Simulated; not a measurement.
**Ca2Ru: what a guessed cell relaxes into**

Where does this trial cell of Ca2Ru go when cell and atoms are let free?

Program: an electronic-structure code. Level of theory: DFT PBE, scalar-relativistic, plane waves, PAW. These are calculated values, not measurements.

## Step 1: Starting point

It takes space group P-3m1 (No. 164, trigonal). Conventional cell: a = 3.585 Å, b = 3.585 Å, c = 8.782 Å, α = 90.00°, β = 90.00°, γ = 120.00°. Around Ca (site symmetry 3m) lie 3 Ru at 3.59 Å and 9 Ca at 3.59 Å. Around Ru (site symmetry -3m) lie 6 Ca at 3.59 Å and 6 Ru at 3.59 Å.

As a file:

```cif
data_structure
_symmetry_space_group_name_H-M 'P-3m1'
_symmetry_Int_Tables_number 164
_cell_length_a 3.5851
_cell_length_b 3.5851
_cell_length_c 8.7818
_cell_angle_alpha 90.000
_cell_angle_beta 90.000
_cell_angle_gamma 120.000
_cell_volume 97.75
loop_
_atom_site_label
_atom_site_type_symbol
_atom_site_symmetry_multiplicity
_atom_site_Wyckoff_symbol
_atom_site_fract_x
_atom_site_fract_y
_atom_site_fract_z
_atom_site_occupancy
Ca1 Ca 2 d 0.33333 0.66667 0.66667 1
Ru1 Ru 1 a 0.00000 0.00000 0.00000 1
```

Recipe of the guess: ordered superstructure of fcc (P-3m1, No. 164). Its size is a rough estimate.

## Step 2: The guess as it stands, on a coarse mesh

input.yaml

```yaml
crystal:
  lattice:
    - [3.58513713, 0.0, 0.0]
    - [-1.79256857, 3.10481983, 0.0]
    - [0.0, 0.0, 8.78175663]
  atoms:
    - { symbol: Ca, position: [0.33333333, 0.66666667, 0.66666667] }
    - { symbol: Ca, position: [0.66666667, 0.33333333, 0.33333333] }
    - { symbol: Ru, position: [0.0, 0.0, 0.0] }
basis:
  ecutwfc: 420
kpoints:
  mp_grid: { grid: [6, 6, 2] }
hamiltonian:
  xc: pbe
scf:
  occupations: { method: gaussian, width: 0.1 }
  lower_state_search: "off"
output:
  forces: true
  stress: true
  eigenvalues: true
```

On the command line:

```bash
$ dft run input.yaml --threads 1 --pin off --max-ram 2048MiB --backend cpu --events-out ev --progress --plain --runs-dir out
```

Standard output, cut to the lines that bear on the results:

```text
[...]
SCF converged after 7 iterations
Free energy (F): -9509.080448 eV
[...]
E sigma→0 (E₀):  -9509.066039 eV
Entropy (-TS):   -0.028818 eV (-9.606 meV/atom)
Fermi energy:    6.877238 eV
[...]
--- Forces (eV/Å), atoms counted from 1 ---
  atom   1  Ca     0.00000000    -0.00000000     1.90565421
  atom   2  Ca    -0.00000000     0.00000000    -1.90565421
  atom   3  Ru     0.00000000     0.00000000     0.00000000
[...]
--- Stress (GPa, compression-positive) ---
       -4.485409       0.000000      -0.000000
        0.000000      -4.485409       0.000000
       -0.000000       0.000000      -9.752847
  P = ⅓ Tr σ = -6.2412 GPa (-62.412 kbar)
--- Band table (eV; the first three rows and the last of 14) ---
  k-point 0: bands = ["-64.6820", "-34.7157", "-34.7157", "-34.6833", "-34.6628", "-34.5345", "-15.7041", "-15.5981", "-15.5981", "-15.5758", "-15.5758", "-15.5299", "2.7428", "4.6180", "4.8843", "6.2018", "6.4209", "6.4209", "6.9847", "6.9847", "8.3626", "8.9745"]
[...]
```

It took 2 s on 1 thread of AMD EPYC 7R43 (Zen 3), shared host; peak memory 0.39 GiB.

The probe gives pressure -6.2 GPa, largest force 1.91 eV/Å, gap on this mesh none (metal). A guess like this is first relaxed loosely on the coarse mesh.

## Step 3: Coarse relaxation

input.yaml: that of step 2 with these lines changed.

```diff
@@ -22 +22,6 @@
   eigenvalues: true
+relax:
+  adjacent_minimum: "off"
+  f_tol: 0.04
+  max_steps: 70
+  cell: { stress_tol: 0.4 }
```

On the command line:

```bash
$ dft run input.yaml --threads 1 --pin off --max-ram 2048MiB --backend cpu --events-out ev --progress --plain --runs-dir out
```

Standard output:

```text
Warning: RAYON_NUM_THREADS=1 ignored (pool sized by the plan → 1); use --threads N
Engine: dft, x86_64-unknown-linux-gnu
Pseudopotentials: kind: paw
Pseudopotential: Ca, paw, valence charge 10, recommended cutoff 420 eV (normal), Ca.paw
Pseudopotential: Ru, paw, valence charge 16, recommended cutoff 420 eV (normal), Ru.paw
Functional definition: PBE
  parameter kappa = 0.804
  parameter beta = 0.06672455060314922
  exchange = pbe_x(kappa = kappa, mu = beta*pi^2/3)
  correlation = pbe_c(beta = beta)
Crystal: 3 atoms, lattice volume = 97.752 Å³
Basis set: ecut = 420 eV, 1835 PW (Γ), exchange–correlation on 48×48×120 points (8 copies of the dense FFT grid, shifted against one another)
Bands: 22, of which v1, the nominal top of the filled ones, is band 18 counted from 1 (17 counted from 0)
Symmetry: 12 space group operations
Space group: P-3m1 (ITA 164), of the structure as read, at distance tolerance 4.6e-5 Å
k-points: 14 of 72
Non-local potential: Ca, projectors of the file, l = 0: 3, l = 1: 2, l = 2: 2
Non-local potential: Ru, projectors of the file, l = 0: 3, l = 1: 2, l = 2: 2, l = 3: 1
PAW form: soft (Blöchl's): semilocal exchange-correlation on the pseudo side does not see the compensation charge
PAW one-centre angular grid: Ca, 110 points (default); XC on 64 Gauss nodes
PAW one-centre angular grid: Ru, 590 points (default); XC on 64 Gauss nodes
Initial density: superposition of atomic densities (neutral atoms: chi_scale 0, normalization atom), corrected by the library's trained network
Initial wavefunctions: pseudopotential atomic-orbital guess
Functional: x = pbe(κ = 0.804, μ = 0.2195149727645171), c = pbe(β = 0.06672455060314922)
SCF iter   1: F=—  HF=-9509.108953 eV  |F-HF|=—  |Δ(HF+E_count)|=         —  Δρ=1.10e-2  dr2=6.98e-1  ethr=1.77e-3  ⟨swp⟩=6.6  Hψ=1477  notcnv=0
preconditioner: auto → Kerker (q_TF=auto, 2.310 Å⁻¹)  [metal: Δε(μ)=0.101 eV  Ē_g=1.950 eV  σ=0.100 eV  W_gap=0.50  n_scr=24 (ndim 8)  ℏωp=13.0 eV  f_vac=0.000  D(μ)=4.38/eV (n_scr^D=36)]
SCF iter   2: F=—  HF=-9509.086807 eV  |F-HF|=—  |Δ(HF+E_count)|=   2.21e-2  Δρ=2.89e-3  dr2=7.09e-2  ethr=1.77e-3  ⟨swp⟩=1.0  Hψ=420  notcnv=0
SCF iter   3: F=—  HF=-9509.082092 eV  |F-HF|=—  |Δ(HF+E_count)|=   4.71e-3  Δρ=1.56e-3  dr2=7.99e-3  ethr=1.97e-4  ⟨swp⟩=1.0  Hψ=308  notcnv=0
SCF iter   4: F=—  HF=-9509.080465 eV  |F-HF|=—  |Δ(HF+E_count)|=   1.63e-3  Δρ=3.64e-4  dr2=2.21e-4  ethr=2.22e-5  ⟨swp⟩=2.0  Hψ=371  notcnv=0
SCF iter   5: F=—  HF=-9509.080453 eV  |F-HF|=—  |Δ(HF+E_count)|=   1.18e-5  Δρ=1.60e-4  dr2=5.41e-5  ethr=6.13e-7  ⟨swp⟩=1.9  Hψ=349  notcnv=0
SCF iter   6: F=—  HF=-9509.080448 eV  |F-HF|=—  |Δ(HF+E_count)|=   5.12e-6  Δρ=2.52e-5  dr2=8.13e-7  ethr=1.50e-7  ⟨swp⟩=1.4  Hψ=317  notcnv=0
SCF iter   7: F=-9509.080448 eV  HF=-9509.080448 eV  |F-HF|=2.91e-9  |Δ(HF+E_count)|=   2.54e-7  Δρ=6.79e-6  dr2=4.33e-8  ethr=2.78e-10  ⟨swp⟩=6.4  Hψ=1538  notcnv=0
SCF 1 converged in 7 iterations: F = -9509.080448 eV  dr2 = 4.33e-8
relax step   1: F+E_penalty+E_count = -9509.08044824 eV  Δ(F+E_penalty+E_count) = +0.000e0 eV  max|allowed force component| = 1.906e0 eV/Å  Δτ_max = 0.0000 Å  P = -6.241 GPa  Ω = 97.752 Å³  (7 SCF iters, dr2 threshold 1.00e-7 eV, accepted)
Crystal: 3 atoms, lattice volume = 92.163 Å³
Basis set: ecut = 420 eV, 1811 PW (Γ), exchange–correlation on 48×48×120 points (8 copies of the dense FFT grid, shifted against one another)
Initial density: handed on by an earlier stage of this run
Initial wavefunctions: those handed on with the density
SCF iter   1: F=—  HF=-9510.154666 eV  |F-HF|=—  |Δ(HF+E_count)|=         —  Δρ=1.73e-2  dr2=1.32e0  ethr=3.10e-3  ⟨swp⟩=6.9  Hψ=1460  notcnv=0
preconditioner: auto → Kerker (q_TF=auto, 2.333 Å⁻¹)  [metal: Δε(μ)=0.075 eV  Ē_g=2.209 eV  σ=0.100 eV  W_gap=0.40  n_scr=24 (ndim 8)  ℏωp=13.4 eV  f_vac=0.000  D(μ)=3.68/eV (n_scr^D=36)]
SCF iter   2: F=—  HF=-9510.051529 eV  |F-HF|=—  |Δ(HF+E_count)|=   1.03e-1  Δρ=7.70e-3  dr2=3.28e-1  ethr=3.10e-3  ⟨swp⟩=1.1  Hψ=423  notcnv=0
SCF iter   3: F=—  HF=-9510.000461 eV  |F-HF|=—  |Δ(HF+E_count)|=   5.11e-2  Δρ=3.13e-3  dr2=7.54e-2  ethr=9.12e-4  ⟨swp⟩=2.1  Hψ=399  notcnv=0  defer=1
SCF iter   4: F=—  HF=-9509.993058 eV  |F-HF|=—  |Δ(HF+E_count)|=   7.40e-3  Δρ=1.24e-3  dr2=9.02e-3  ethr=2.09e-4  ⟨swp⟩=1.1  Hψ=307  notcnv=0  defer=1
SCF iter   5: F=—  HF=-9509.992409 eV  |F-HF|=—  |Δ(HF+E_count)|=   6.49e-4  Δρ=3.35e-4  dr2=1.56e-4  ethr=2.51e-5  ⟨swp⟩=1.4  Hψ=336  notcnv=0  defer=1
SCF iter   6: F=—  HF=-9509.992439 eV  |F-HF|=—  |Δ(HF+E_count)|=   3.01e-5  Δρ=9.81e-5  dr2=8.87e-6  ethr=4.34e-7  ⟨swp⟩=2.1  Hψ=546  notcnv=0  defer=3
SCF iter   7: F=—  HF=-9509.992439 eV  |F-HF|=—  |Δ(HF+E_count)|=   2.27e-7  Δρ=2.56e-5  dr2=1.01e-6  ethr=2.46e-8  ⟨swp⟩=2.1  Hψ=388  notcnv=0  defer=3
SCF iter   8: F=-9509.992439 eV  HF=-9509.992439 eV  |F-HF|=8.58e-8  |Δ(HF+E_count)|=   2.84e-8  Δρ=9.01e-6  dr2=1.20e-7  ethr=8.33e-10  ⟨swp⟩=6.2  Hψ=1374  notcnv=0
SCF 2 converged in 8 iterations: F = -9509.992439 eV  dr2 = 1.20e-7
relax step   2: F+E_penalty+E_count = -9509.99243856 eV  Δ(F+E_penalty+E_count) = -9.120e-1 eV  max|allowed force component| = 1.502e0 eV/Å  Δτ_max = 0.1905 Å  P = -6.455 GPa  Ω = 92.163 Å³  energy of the carried Pulay correction = +4.392e-4 eV  (8 SCF iters, dr2 threshold 3.00e-7 eV, accepted)
Crystal: 3 atoms, lattice volume = 85.080 Å³
Basis set: ecut = 420 eV, 1641 PW (Γ), exchange–correlation on 48×48×120 points (8 copies of the dense FFT grid, shifted against one another)
SCF iter   1: F=—  HF=-9510.953996 eV  |F-HF|=—  |Δ(HF+E_count)|=         —  Δρ=1.44e-2  dr2=1.12e0  ethr=3.10e-3  ⟨swp⟩=6.4  Hψ=1584  notcnv=0
preconditioner: auto → Kerker (q_TF=auto, 2.364 Å⁻¹)  [metal: Δε(μ)=0.069 eV  Ē_g=2.573 eV  σ=0.100 eV  W_gap=0.38  n_scr=24 (ndim 8)  ℏωp=13.9 eV  f_vac=0.000  D(μ)=4.45/eV (n_scr^D=36)]
SCF iter   2: F=—  HF=-9510.859382 eV  |F-HF|=—  |Δ(HF+E_count)|=   9.46e-2  Δρ=9.16e-3  dr2=4.40e-1  ethr=3.10e-3  ⟨swp⟩=1.1  Hψ=423  notcnv=0
preconditioner: auto → Resta (q_TF=auto, 2.364 Å⁻¹)  ε∞=31.2  [insulator: Δε(μ)=0.145 eV  Ē_g=2.536 eV  σ=0.100 eV  W_gap=0.69  n_scr=24 (ndim 8)  ℏωp=13.9 eV  f_vac=0.000  D(μ)=3.24/eV (n_scr^D=36)  ε∞_Penn≈31.2]
SCF iter   3: F=—  HF=-9510.786916 eV  |F-HF|=—  |Δ(HF+E_count)|=   7.25e-2  Δρ=3.98e-3  dr2=3.07e-2  ethr=1.22e-3  ⟨swp⟩=2.1  Hψ=411  notcnv=0
SCF iter   4: F=—  HF=-9510.784016 eV  |F-HF|=—  |Δ(HF+E_count)|=   2.90e-3  Δρ=1.78e-3  dr2=2.63e-3  ethr=8.54e-5  ⟨swp⟩=1.0  Hψ=330  notcnv=0
SCF iter   5: F=—  HF=-9510.783606 eV  |F-HF|=—  |Δ(HF+E_count)|=   4.10e-4  Δρ=5.85e-4  dr2=6.85e-4  ethr=7.30e-6  ⟨swp⟩=2.6  Hψ=512  notcnv=0
SCF iter   6: F=—  HF=-9510.783568 eV  |F-HF|=—  |Δ(HF+E_count)|=   3.76e-5  Δρ=1.41e-4  dr2=1.30e-5  ethr=1.90e-6  ⟨swp⟩=1.1  Hψ=316  notcnv=0
SCF iter   7: F=—  HF=-9510.783558 eV  |F-HF|=—  |Δ(HF+E_count)|=   1.05e-5  Δρ=3.27e-5  dr2=8.60e-7  ethr=3.62e-8  ⟨swp⟩=2.0  Hψ=426  notcnv=0  defer=2
SCF iter   8: F=-9510.783558 eV  HF=-9510.783558 eV  |F-HF|=7.53e-8  |Δ(HF+E_count)|=   3.19e-8  Δρ=1.69e-5  dr2=1.21e-7  ethr=8.33e-10  ⟨swp⟩=5.7  Hψ=1474  notcnv=0
SCF 3 converged in 8 iterations: F = -9510.783558 eV  dr2 = 1.21e-7
relax step   3: F+E_penalty+E_count = -9510.78355762 eV  Δ(F+E_penalty+E_count) = -7.911e-1 eV  max|allowed force component| = 1.155e0 eV/Å  Δτ_max = 0.1751 Å  P = -4.662 GPa  Ω = 85.080 Å³  energy of the carried Pulay correction = +1.035e-3 eV  (8 SCF iters, dr2 threshold 3.00e-7 eV, accepted)
[... 14 lines left out ...]
relax step   4: F+E_penalty+E_count = -9511.20493939 eV  Δ(F+E_penalty+E_count) = -4.214e-1 eV  max|allowed force component| = 2.760e-1 eV/Å  Δτ_max = 0.1858 Å  P = +0.004 GPa  Ω = 78.786 Å³  energy of the carried Pulay correction = +1.604e-3 eV  (9 SCF iters, dr2 threshold 3.00e-7 eV, accepted)
[... 14 lines left out ...]
relax step   5: F+E_penalty+E_count = -9511.22302960 eV  Δ(F+E_penalty+E_count) = -1.809e-2 eV  max|allowed force component| = 9.618e-2 eV/Å  Δτ_max = 0.0465 Å  P = +0.463 GPa  Ω = 79.346 Å³  energy of the carried Pulay correction = +1.552e-3 eV  (9 SCF iters, dr2 threshold 3.00e-7 eV, accepted)
[... 14 lines left out ...]
relax step   6: F+E_penalty+E_count = -9511.23108289 eV  Δ(F+E_penalty+E_count) = -8.053e-3 eV  max|allowed force component| = 1.079e-2 eV/Å  Δτ_max = 0.0541 Å  P = +0.000 GPa  Ω = 81.763 Å³  energy of the carried Pulay correction = +1.329e-3 eV  (9 SCF iters, dr2 threshold 3.00e-7 eV, accepted)
Basis set: ecut = 420 eV, 1591 PW (Γ), exchange–correlation on 48×48×108 points (8 copies of the dense FFT grid, shifted against one another)
Initial wavefunctions: pseudopotential atomic-orbital guess (no wavefunctions were taken with the density)
iter 1 solved again at ethr=5.24e-6 eV; its pass at ethr=3.10e-3 eV (dr2=1.89e-3 eV) is discarded
SCF iter   1: F=—  HF=-9511.229640 eV  |F-HF|=—  |Δ(HF+E_count)|=         —  Δρ=2.54e-4  dr2=7.19e-6  ethr=5.24e-6  ⟨swp⟩=2.6  Hψ=2149  notcnv=0
eigensolver tolerance schedule: the retry pair's looser diagonalisation over-reported the residual by 261.40 of it (diagonalisation noise at 0.79 of the residual, at the tolerance the schedule requests for it); recorded, not acted on — ethr = c·dr2/N_el stays at c = 1.0e-1
preconditioner: auto → Kerker (q_TF=auto, 2.380 Å⁻¹)  [metal: Δε(μ)=0.046 eV  Ē_g=2.891 eV  σ=0.100 eV  W_gap=0.26  n_scr=22 (ndim 8)  ℏωp=14.2 eV  f_vac=0.000  D(μ)=4.82/eV (n_scr^D=50)]
SCF iter   2: F=—  HF=-9511.229658 eV  |F-HF|=—  |Δ(HF+E_count)|=   1.74e-5  Δρ=1.30e-4  dr2=1.98e-6  ethr=2.00e-8  ⟨swp⟩=2.1  Hψ=511  notcnv=0
SCF iter   3: F=—  HF=-9511.229652 eV  |F-HF|=—  |Δ(HF+E_count)|=   5.16e-6  Δρ=1.48e-5  dr2=7.97e-8  ethr=5.51e-9  ⟨swp⟩=2.0  Hψ=556  notcnv=0
iter 4 did not close the SCF: its close was put off for the readings that it lacked (scf_convergence_deferred on its scf_iter line)
SCF iter   4: F=-9511.229652 eV  HF=-9511.229652 eV  |F-HF|=4.58e-10  |Δ(HF+E_count)|=   2.56e-8  Δρ=2.19e-6  dr2=1.39e-9  ethr=2.21e-10  ⟨swp⟩=1.0  Hψ=308  notcnv=0
iter 5 did not close the SCF: its close was put off for the readings that it lacked (scf_convergence_deferred on its scf_iter line)
SCF iter   5: F=-9511.229652 eV  HF=-9511.229652 eV  |F-HF|=4.37e-11  |Δ(HF+E_count)|=   1.12e-9  Δρ=4.20e-7  dr2=1.61e-10  ethr=3.86e-12  ⟨swp⟩=2.1  Hψ=442  notcnv=0
SCF iter   6: F=-9511.229652 eV  HF=-9511.229652 eV  |F-HF|=1.82e-12  |Δ(HF+E_count)|=  3.64e-11  Δρ=1.08e-7  dr2=1.06e-11  ethr=1.00e-12  ⟨swp⟩=2.0  Hψ=922  notcnv=0
SCF 7 converged in 6 iterations: F = -9511.229652 eV  dr2 = 1.06e-11
relax step   7: F+E_penalty+E_count = -9511.22965243 eV  Δ(F+E_penalty+E_count) = +1.430e-3 eV  max|allowed force component| = 1.080e-2 eV/Å  Δτ_max = 0.0000 Å  P = +0.003 GPa  Ω = 81.763 Å³  stress off target by 1.31e-1 GPa  SCF on the basis re-selected at this cell (its energy is not comparable with the rows above)  (6 SCF iters)
basis re-selected at this cell: Δ(F+E_penalty+E_count) = +1.430e-3 eV, ΔP = +0.003 GPa vs the last step (what re-selecting the basis moved, of the pressure what is left beyond the Pulay correction that the steps carried, after the strain that the cell walked since its last selection, with what the two solves' SCF thresholds leave and, on support functions, any second-order correction that the steps lacked; it is no measure of the basis error at this ecutwfc). The dense FFT grid was sized anew with the basis: this SCF ran on 24×24×54 points, the steps before it on 24×24×60, so part of this shift can come from that change (see relax.cell in the input reference). This SCF's stress stands 1.31e-1 GPa from its target on what of the cell is left free (relax.cell.stress_tol is 4.00e-1 GPa) and its largest allowed force component is 1.08e-2 eV/Å (relax.f_tol is 4.00e-2 eV/Å): within both
SCF converged after 6 iterations
Free energy (F): -9511.229652 eV
Harris-Foulkes:  -9511.229652 eV  (|F-HF|=1.82e-12)
Internal energy: -9511.205544 eV  (E = F + TS)
E sigma→0 (E₀):  -9511.217598 eV
Entropy (-TS):   -0.024108 eV (-8.036 meV/atom)
Fermi energy:    8.696433 eV
--- Per-component energies (eV) ---
  E_band       = -515.639342
  E_kinetic    = 1075.465345
  E_local      = -4514.484561  (includes V_loc(G=0)·N_el)
  E_nonlocal   = 475.259096
  E_hartree    = 1691.062480
  E_xc         = -463.866297
  E_vxc        = -579.927851  (∫ρ·V_xc dr)
  E_paw        = -5179.506786  (= ΣΔE_a)
  E_vpaw       = -354.076123  (= ΣTr[D̂ρ^β])
  E_aug_tail   = -0.000191  (compensation charges beyond the density's cutoff)
  E_ewald      = -2595.134632
  E_smearing   = -0.024108  (= −TS)
  E_closure    = -0.000000  (closes the sum)
  Σ components = -9511.229652   (vs F -9511.229652, Δ=0.00e0)
--- Forces (eV/Å), atoms counted from 1 ---
  atom   1  Ca     0.00000000     0.00000000     0.01079512
  atom   2  Ca    -0.00000000    -0.00000000    -0.01079512
  atom   3  Ru     0.00000000    -0.00000000     0.00000000
  max |Σ_I F_I| component: 4.63e-18 eV/Å
--- Stress (GPa, compression-positive) ---
        0.069720       0.000000      -0.000000
        0.000000       0.069720      -0.000000
       -0.000000      -0.000000      -0.131009
  P = ⅓ Tr σ = 0.0028 GPa (0.028 kbar)
--- Band table (eV; the first three rows and the last of 14) ---
  k-point 0: bands = ["-62.6951", "-32.7880", "-32.7880", "-32.6293", "-31.8547", "-31.8071", "-12.9303", "-12.8470", "-12.7783", "-12.7783", "-12.7695", "-12.7695", "4.3751", "6.3113", "7.1066", "7.6721", "7.6721", "8.0504", "8.1233", "8.1233", "11.8954", "12.0936"]
  k-point 1: bands = ["-62.6951", "-32.7880", "-32.7880", "-32.6295", "-31.8520", "-31.8097", "-12.8904", "-12.8874", "-12.7759", "-12.7759", "-12.7719", "-12.7719", "4.8269", "5.5604", "6.5969", "7.6743", "7.6743", "8.1264", "8.1264", "9.5215", "11.0760", "12.1292"]
  k-point 2: bands = ["-62.6943", "-32.8034", "-32.7910", "-32.6190", "-31.8405", "-31.8069", "-12.9100", "-12.8613", "-12.8603", "-12.8420", "-12.7973", "-12.7900", "4.9250", "6.6294", "7.2261", "7.5546", "7.9109", "8.0662", "8.1646", "8.4293", "11.4514", "12.1469"]
  k-point 13: bands = ["-62.6917", "-32.8287", "-32.8287", "-32.5824", "-31.7991", "-31.7991", "-13.0150", "-13.0092", "-13.0092", "-13.0056", "-12.8324", "-12.8324", "7.2621", "7.2621", "7.4135", "7.6508", "7.6508", "9.5283", "10.0139", "10.0139", "10.5021", "11.2342"]
--- Relaxed structure (6 steps of the walk, 6 accepted, 1 SCFs on fresh bases) ---
  F+E_penalty+E_count = -9511.22965243 eV   max|allowed force component| = 1.080e-2 eV/Å   (the final SCF, on the basis selected at the relaxed cell)
  cell:  # Å, volume = 81.7635 Å³
    - [3.5028001005002456, 2.820453619451837e-9, -6.744213873702588e-17]
    - [-1.7514000526927074, 3.0335138700016713, 3.372106936851294e-17]
    - [-1.6519882715209397e-16, -1.3301801525278302e-25, 7.6948129381981945]
  atoms:
    - { symbol: Ca, position: [0.33333333333333326, 0.6666666666666664, 0.7408987855091635] }
    - { symbol: Ca, position: [0.6666666666666666, 0.3333333333333332, 0.2591012144908364] }
    - { symbol: Ru, position: [8.977916255440403e-34, 8.303017899203067e-35, 2.3738919364399497e-66] }
```

It took 14 s on 1 thread of AMD EPYC 7R43 (Zen 3), shared host; peak memory 0.41 GiB.

Step by step:

| step | E - E(step 1) (eV/cell) | largest force component (eV/Å) | pressure (GPa) | volume (Å³) |
| --- | --- | --- | --- | --- |
| 1 | 0.0000 | 1.9057 | -6.24 | 97.75 |
| 2 | -0.9120 | 1.5022 | -6.46 | 92.16 |
| 3 | -1.7031 | 1.1549 | -4.66 | 85.08 |
| 4 | -2.1245 | 0.2760 | 0.00 | 78.79 |
| 5 | -2.1426 | 0.0962 | 0.46 | 79.35 |
| 6 | -2.1506 | 0.0108 | 0.00 | 81.76 |
| 7 | -2.1492 | 0.0108 | 0.00 | 81.76 |

Step 1 is the start. Step 7 repeats the geometry before it on a plane-wave basis chosen anew for that cell, so its energy need not be comparable with the rows above.

|  | before | after | change |
| --- | --- | --- | --- |
| a (Å) | 3.585 | 3.503 | -2.3 % |
| b (Å) | 3.585 | 3.503 | -2.3 % |
| c (Å) | 8.782 | 7.695 | -12.4 % |
| volume (Å³/atom) | 32.58 | 27.25 | -16.4 % |
| shortest distance (Å) | 3.585 | 2.840 | -20.8 % |
| space group (0.01 Å) | P-3m1 | P-3m1 | same |

The run keeps the 12 symmetry operations of the start, so it could not have lowered the symmetry.

(Part 1 of 2 ends here.)
